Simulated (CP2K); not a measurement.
# C2H5BOSi (SMILES C#CBO[SiH3]): PM3

What is the vertical singlet–triplet gap of C2H5BOSi at PM3? 

Program for the calculation: CP2K 2026.2.

5 further runs of the same task are left out: 1 that didn't finish, 4 set aside as unsound or not needed.

### Step 1. The system as given

C2H5BOSi has 10 atoms, charge 0, and is taken as a singlet. As SMILES, `C#CBO[SiH3]`. Geometry: relaxed at GFN2-xTB. This is one conformer, not always the lowest.

Bond lengths: C1–C2 1.204 Å, C2–B3 1.526 Å, B3–O4 1.321 Å, O4–Si5 1.613 Å, C1–H6 1.053 Å, B3–H7 1.181 Å, Si5–H8 1.465 Å, Si5–H9 1.462 Å, Si5–H10 1.462 Å. Some angles: C1–C2–B3 179.5°, C2–B3–O4 121.7°, B3–O4–Si5 154.9°, C2–C1–H6 179.3°, C2–B3–H7 119.6°, O4–B3–H7 118.7°, O4–Si5–H8 112.4°, O4–Si5–H9 104.3°, O4–Si5–H10 103.6°, H8–Si5–H9 111.3°.

### Step 2. Energy and forces at PM3

Input file gas.inp:

```
&FORCE_EVAL
   METHOD QUICKSTEP
   &DFT
      ! Quickstep
      &QS
         METHOD PM3
         EPS_DEFAULT 1.0E-10
         &SE
            &COULOMB
               CUTOFF [angstrom] 50
               RC_RANGE [angstrom] 0
            &END
            &EXCHANGE
               CUTOFF [angstrom] 50
               RC_RANGE [angstrom] 0
            &END
         &END
      &END
      &POISSON
         PERIODIC NONE
         POISSON_SOLVER ANALYTIC
      &END
      ! self-consistent field
      &SCF
         SCF_GUESS ATOMIC
         EPS_SCF 1.0E-06
         MAX_SCF 80
         ADDED_MOS 8
         &DIAGONALIZATION
            ALGORITHM STANDARD
         &END
         &MIXING
            METHOD DIRECT_P_MIXING
            ALPHA 0.4
         &END
      &END
      &PRINT
         &MOMENTS
            PERIODIC F
            REFERENCE COM
            MAX_MOMENT 1
         &END
         &MO ON
            ENERGIES T
            OCCUPATION_NUMBERS T
            NDIGITS 6
            &EACH
               QS_SCF 0
            &END
            ADD_LAST NUMERIC
         &END
         &HIRSHFELD OFF
         &END
      &END
   &END
   ! atoms, cell and kinds
   &SUBSYS
      ! vacuum box
      &CELL
         ABC 13.5 11.6 12.4
         PERIODIC NONE
      &END
      &COORD
         C     -2.137700     1.136220     1.233980
         C     -1.078260     0.564760     1.232560
         B      0.258910    -0.170530     1.222870
         O      0.867950    -0.488630     0.094980
         Si     1.044050    -0.533320    -1.507860
         H     -3.063180     1.637370     1.247680
         H      0.768840    -0.467590     2.245450
         H      0.068560     0.312220    -2.201150
         H      0.863300    -1.942620    -1.851810
         H      2.407520    -0.047870    -1.716720
      &END
      &TOPOLOGY
         &CENTER_COORDINATES
         &END
      &END
   &END
   ! extra output
   &PRINT
      &FORCES ON
      &END
   &END
&END

&GLOBAL
   PROJECT_NAME gas
   RUN_TYPE ENERGY_FORCE
   PRINT_LEVEL MEDIUM
&END
```

Launch:

```bash
$ OMP_NUM_THREADS=1 cp2k.psmp -i gas.inp -o gas.out
```

Standard output:

```text
CP2K| version string:                                       CP2K version 2026.2
[...]
 GLOBAL| Method name                                                        CP2K
[...]
 GLOBAL| Run type                                                   ENERGY_FORCE
[...]
                             - Atoms:                                         10
[...]
                             - Spherical basis functions:                     25
[...]
 Number of electrons:                                                         26
[...]
     1 P_Mix/Diag. 0.40E+00    0.0     0.98451690       -20.7211992806 -2.07E+01
[...]
    17 DIIS/Diag.  0.19E-06    0.0     0.00000032       -27.1088164198 -8.85E-12
  *** SCF run converged in    17 steps ***
  Core-core repulsion energy [eV]:                           1483.95314616023666
  Core Hamiltonian energy [eV]:                             -1149.36665508683359
  Two-electron integral energy [eV]:                        -2144.50980113876176
  Electronic energy [eV]:                                   -2221.62155565621470
  Total energy [eV]:                                         -737.66840949597793
  Atomic reference energy [eV]:                               736.35192261797067
  Heat of formation [kcal/mol]:                               -30.35891102568582
[...]
 SE_DIPOLE| Moment [Debye]         -0.21604494       0.07137539       1.73951578
 SE_DIPOLE| Derivative [a.u.]       0.00000000       0.00000000       0.00000000
 ENERGY| Total FORCE_EVAL ( QS ) energy [hartree]            -27.108816419796248
 FORCES| Atomic forces [hartree/bohr]
 FORCES|   Atom     x               y               z               |f|
 FORCES|      1  2.52939712E-02 -1.33346441E-02  1.02873016E-03   2.86121652E-02
 FORCES|      2 -2.41691159E-02  1.27113089E-02 -1.08201205E-03   2.73293667E-02
 FORCES|      3 -3.40351266E-03  2.61472016E-03 -2.30149471E-02   2.34117161E-02
 FORCES|      4  3.48588097E-03 -3.30309570E-03  6.07000315E-02   6.08897005E-02
 FORCES|      5 -6.65932329E-03  4.55159284E-03 -2.05482417E-02   2.20747326E-02
 FORCES|      6 -7.15855333E-03  3.83589485E-03 -2.40901159E-04   8.12508514E-03
 FORCES|      7  6.15764483E-03 -3.66177490E-03  9.53702787E-03   1.19281216E-02
 FORCES|      8 -5.07260203E-03  4.69139283E-03 -8.78571837E-03   1.11771779E-02
 FORCES|      9  6.50404291E-04 -1.03264050E-02 -9.36981617E-03   1.39589083E-02
 FORCES|     10  1.08752059E-02  2.22101022E-03 -8.22415294E-03   1.38144736E-02
 FORCES| Sum    -6.03683770E-16  3.88578059E-16 -3.95516953E-16
 FORCES| Total atomic force                                       8.19671069E-16
[...]
```

Run time: 0.24 s. Hardware: 1 thread of Arm Neoverse V2, shared host.

### Step 3. The triplet

Input file gas.inp:

```
&GLOBAL
 PROJECT gas
 RUN_TYPE ENERGY_FORCE
 PRINT_LEVEL MEDIUM
&END GLOBAL

&FORCE_EVAL
 METHOD QUICKSTEP
 &DFT
  CHARGE 0
  MULTIPLICITY 3
  UKS T
  &QS
   METHOD PM3
   EPS_DEFAULT 1.0E-10
   &SE
    &COULOMB
     CUTOFF [angstrom] 50
     RC_RANGE [angstrom] 0
    &END COULOMB
    &EXCHANGE
     CUTOFF [angstrom] 50
     RC_RANGE [angstrom] 0
    &END EXCHANGE
   &END SE
  &END QS
  &POISSON
   PERIODIC NONE
   POISSON_SOLVER ANALYTIC
  &END POISSON
  # SCF settings
  &SCF
   SCF_GUESS ATOMIC
   EPS_SCF 1.0E-06
   MAX_SCF 50
   &OT ON
    MINIMIZER DIIS
    PRECONDITIONER FULL_ALL
   &END OT
   &OUTER_SCF
    EPS_SCF 1.0E-06
    MAX_SCF 5
   &END OUTER_SCF
  &END SCF
  # extra output
  &PRINT
   &MOMENTS
    PERIODIC F
    REFERENCE COM
    MAX_MOMENT 1
   &END MOMENTS
   &MO_CUBES
    NLUMO 3
    NHOMO -1
    WRITE_CUBE F
   &END MO_CUBES
   &HIRSHFELD OFF
   &END HIRSHFELD
  &END PRINT
 &END DFT
 &SUBSYS
  &CELL
   ABC [angstrom] 13.5 11.6 12.4
   PERIODIC NONE
  &END CELL
  &COORD
   C     -2.137700     1.136220     1.233980
   C     -1.078260     0.564760     1.232560
   B      0.258910    -0.170530     1.222870
   O      0.867950    -0.488630     0.094980
   Si     1.044050    -0.533320    -1.507860
   H     -3.063180     1.637370     1.247680
   H      0.768840    -0.467590     2.245450
   H      0.068560     0.312220    -2.201150
   H      0.863300    -1.942620    -1.851810
   H      2.407520    -0.047870    -1.716720
  &END COORD
  &TOPOLOGY
   &CENTER_COORDINATES
   &END CENTER_COORDINATES
  &END TOPOLOGY
 &END SUBSYS
 # extra output
 &PRINT
  &FORCES ON
  &END FORCES
 &END PRINT
&END FORCE_EVAL
```

Launch:

```bash
$ OMP_NUM_THREADS=1 cp2k.psmp -i gas.inp > gas.out 2>&1
```

Standard output:

```text
CP2K| version string:                                       CP2K version 2026.2
[...]
 GLOBAL| Method name                                                        CP2K
[...]
 GLOBAL| Run type                                                   ENERGY_FORCE
[...]
                             - Atoms:                                         10
[...]
                             - Spherical basis functions:                     25
[...]
 Number of electrons:                                                         14
[...]
     1 OT DIIS     0.15E+00    0.0     0.18329543       -21.3484519300 -2.13E+01
[...]
    19 OT DIIS     0.15E+00    0.0     0.00000068       -26.9684541459 -1.74E-09
  *** SCF run converged in    19 steps ***
  Core-core repulsion energy [eV]:                           1483.95314616023666
  Core Hamiltonian energy [eV]:                             -1133.11401401240960
  Two-electron integral energy [eV]:                        -2169.37617985756060
  Electronic energy [eV]:                                   -2217.80210394118967
  Total energy [eV]:                                         -733.84895778095324
  Atomic reference energy [eV]:                               736.35192261797067
  Heat of formation [kcal/mol]:                                57.71974491872537
[...]
 SE_DIPOLE| Moment [Debye]         -2.33922911       1.08465098       3.77602492
 SE_DIPOLE| Derivative [a.u.]       0.00000000       0.00000000       0.00000000
 *** WARNING in qs_scf_post_se.F:140 :: Printing of MO cube files not ***
 *** implemented for Semi-Empirical method.                           ***
 ENERGY| Total FORCE_EVAL ( QS ) energy [hartree]            -26.968454145943539
 FORCES| Atomic forces [hartree/bohr]
 FORCES|   Atom     x               y               z               |f|
 FORCES|      1  1.95879618E-02 -1.02478756E-02  4.26613637E-05   2.21067641E-02
 FORCES|      2  3.83278226E-03 -3.20426572E-03  9.17922452E-03   1.04506316E-02
 FORCES|      3 -1.58193606E-02  1.04758508E-02 -6.36514969E-02   6.64191891E-02
 FORCES|      4 -2.55708196E-02  1.18050030E-02  7.54790946E-02   8.05625138E-02
 FORCES|      5  8.81763785E-03 -4.59309154E-03 -2.16306471E-02   2.38061362E-02
 FORCES|      6 -6.33182040E-03  3.42361219E-03 -4.90347209E-04   7.21481187E-03
 FORCES|      7  1.07616256E-02 -5.80912602E-03  2.23714017E-02   2.54958457E-02
 FORCES|      8 -6.01962504E-03  5.53474786E-03 -2.75767982E-03   8.62983878E-03
 FORCES|      9  7.85902283E-04 -9.36154838E-03 -9.36559075E-03   1.32653881E-02
 FORCES|     10  9.95571588E-03  1.97669341E-03 -9.17662044E-03   1.36833460E-02
 FORCES| Sum    -5.34294831E-16 -6.93889390E-17  1.66533454E-16
 FORCES| Total atomic force                                       5.63931895E-16
[...]
```

Wall time 1 s (1 thread of Arm Neoverse V2, shared host).

### Step 4. Results

Level: PM3.

| quantity | value |
| --- | --- |
| singlet: total energy | -27.10882 Eh |
| singlet: dipole moment | 1.75 D |
| singlet: HOMO energy | -9.87 eV |
| singlet: LUMO energy | 0.77 eV |
| singlet: HOMO–LUMO gap | 10.64 eV |
| singlet: heat of formation at this unrelaxed shape | -30.4 kcal/mol |
| singlet: largest force on an atom | 3.131 eV/Å |
| triplet: total energy | -26.96845 Eh |
| triplet: dipole moment | 4.57 D |
| triplet: heat of formation at this unrelaxed shape | 57.7 kcal/mol |
| triplet: largest force on an atom | 4.143 eV/Å |
| vertical energy of the triplet above the singlet | 3.819 eV |

In words: At this shape the triplet lies 3.82 eV (369 kJ/mol) above the singlet. The largest force (singlet) is 3.13 eV/Å: the shape isn't a stationary point for this species at this level.
